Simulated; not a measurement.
# CH6O2Sn: the cost of one run

Program: an electronic-structure code. Level of theory: RKS PBE0-D4/def2-SVP. These are calculated values, not measurements.

**1. Starting point**

Bond lengths: Sn1–O2 2.395 Å, O2–C3 1.397 Å, Sn1–O4 1.840 Å, Sn1–H6 1.710 Å, Sn1–H7 1.702 Å, C3–H8 1.095 Å, C3–H9 1.093 Å, C3–H10 1.094 Å. Angles: Sn1–O2–C3 146.8°, O2–Sn1–O4 67.0°, O2–Sn1–H6 111.3°, O2–Sn1–H7 106.2°, O4–Sn1–H6 123.3°, O4–Sn1–H7 124.1°, H6–Sn1–H7 111.0°, O2–C3–H8 111.4°, O2–C3–H9 110.0°, O2–C3–H10 109.4°, H8–C3–H9 108.5°, H8–C3–H10 108.5°, H9–C3–H10 109.0°.

Structure file:

```xyz
10

Sn   -0.7234    0.0988    1.7940
O    -0.0921    0.2489   -0.5111
C     0.5515   -0.3638   -1.5887
O     0.1973    1.6427    1.4007
H     0.3236    1.2315    0.1954
H    -0.0038   -1.2564    2.5488
H    -2.4207   -0.0207    1.8148
H     0.9267   -1.3560   -1.3182
H     1.3951    0.2487   -1.9177
H    -0.1542   -0.4736   -2.4179
```

**2. A restrained relaxation towards end A**

Springs on the bonds that form and break draw the guess towards this end; the thresholds are loose.

input.yaml reads:

```yaml
crystal:
  periodic: [false, false, false]
  atoms:
    - { symbol: Sn, position_ang: [-0.7234, 0.0988, 1.794] }
    - { symbol: O, position_ang: [-0.0921, 0.2489, -0.5111] }
    - { symbol: C, position_ang: [0.5515, -0.3638, -1.5887] }
    - { symbol: O, position_ang: [0.1973, 1.6427, 1.4007] }
    - { symbol: H, position_ang: [0.3236, 1.2315, 0.1954] }
    - { symbol: H, position_ang: [-0.0038, -1.2564, 2.5488] }
    - { symbol: H, position_ang: [-2.4207, -0.0207, 1.8148] }
    - { symbol: H, position_ang: [0.9267, -1.356, -1.3182] }
    - { symbol: H, position_ang: [1.3951, 0.2487, -1.9177] }
    - { symbol: H, position_ang: [-0.1542, -0.4736, -2.4179] }
basis:
  gaussian: { orbitals: def2-SVP }
hamiltonian:
  xc: pbe0
  dispersion: d4
relax:
  f_tol: 0.15
  max_steps: 25
  restrain:
    - { distance: [4, 1], at: 2.27, k: 30.0 }
    - { distance: [0, 1], at: 2.05, k: 30.0 }
    - { distance: [4, 3], at: 0.97, k: 30.0 }
```

Run with:

```console
$ dft run input.yaml --threads 2 --pin off --max-ram 3072MiB --backend cpu --events-out ev --progress --plain --runs-dir out
```

**Question.** How long does this run take on 2 threads of Arm Neoverse N1, shared host, and how much memory does it need?

About 49 s, with a peak of 0.23 GiB.
